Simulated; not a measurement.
# BaCd3Sn2: the cost of one run

Method: DFT PBE, scalar-relativistic, plane waves, PAW, unless a step names another level.

2 further runs of the same task are left out: 1 for a known fault of the program, 1 set aside as unsound or not needed. Runs told in other sessions of the task aren't counted.

## (1) The starting structure

Symmetry: P6/mmm, No. 191, hexagonal system. The conventional cell has a = 6.514 Å, b = 6.514 Å, c = 4.850 Å, α = 90.00°, β = 90.00°, γ = 120.00°. Around Ba (site symmetry 6/mmm) lie 6 Sn at 3.76 Å and 12 Cd at 4.06 Å. Cd (site symmetry mmm) has 4 Sn at 3.07 Å and 4 Cd at 3.26 Å in its first shell of neighbours. Sn (site symmetry -6m2) has 6 Cd at 3.07 Å and 3 Ba at 3.76 Å and 3 Sn at 3.76 Å in its first shell of neighbours.

Structure file:

```
CELL_PARAMETERS angstrom
6.51449 0.00000 0.00000
-3.25724 5.64171 0.00000
0.00000 0.00000 4.85020
ATOMIC_POSITIONS crystal
Ba 0.00000 0.00000 0.50000
Cd 0.50000 0.00000 0.00000
Cd 0.00000 0.50000 0.00000
Cd 0.50000 0.50000 0.00000
Sn 0.66667 0.33333 0.50000
Sn 0.33333 0.66667 0.50000
```

It is the end of an earlier relaxation with the same method, from a generated guess; it is a trial structure. At a tolerance of 0.05 Å it has space group P6/mmm (No. 191); it has 29.71 Å³/atom, an uncorrected energy of -0.20 eV/atom over the elements and, on its mesh, gap none (metal).

## (2) Level of theory: r2SCAN

Input file input.yaml:

```yaml
crystal:
  lattice:
    - [6.5144891523, 0.0, 0.0]
    - [-3.2572445761, 5.6417130986, 0.0]
    - [0.0, 0.0, 4.8501970635]
  atoms:
    - { symbol: Ba, position: [0.0, 0.0, 0.5] }
    - { symbol: Cd, position: [0.5, 0.0, 0.0] }
    - { symbol: Cd, position: [0.0, 0.5, 0.0] }
    - { symbol: Cd, position: [0.5, 0.5, 0.0] }
    - { symbol: Sn, position: [0.6666666667, 0.3333333333, 0.5000019288] }
    - { symbol: Sn, position: [0.3333333333, 0.6666666667, 0.4999980712] }
basis:
  ecutwfc: 500
kpoints:
  mp_grid: { grid: [6, 6, 8] }
  band_path:
    path:
      - [[0.0, 0.0, 0.0], [0.5, 0.0, 0.0], [0.33333333, 0.33333333, 0.0], [0.0, 0.0, 0.0], [0.0, 0.0, 0.5], [0.5, 0.0, 0.5], [0.33333333, 0.33333333, 0.5], [0.0, 0.0, 0.5]]
      - [[0.5, 0.0, 0.5], [0.5, 0.0, 0.0]]
      - [[0.33333333, 0.33333333, 0.5], [0.33333333, 0.33333333, 0.0]]
    npoints: 14
hamiltonian:
  xc: r2scan
scf:
  occupations: { method: gaussian, width: 0.1 }
  n_extra_bands: 15
output:
  forces: true
  stress: true
  eigenvalues: true
  populations: true
  dos: { projected: true, de: 0.02, nscf_kmesh: { grid: [8, 8, 10] } }
  bader: true
  write_density: true
  write_potential: true
  elf: true
  volumetric_format: npy
```

Started as:

```sh
$ dft run input.yaml --threads 4 --pin off --max-ram 8192MiB --backend cpu --events-out ev --progress --plain --runs-dir out
```

What time and memory should one allow on 4 threads of Intel Xeon at 2.70GHz, shared host?

About 39 s, with a peak of 1.6 GiB.
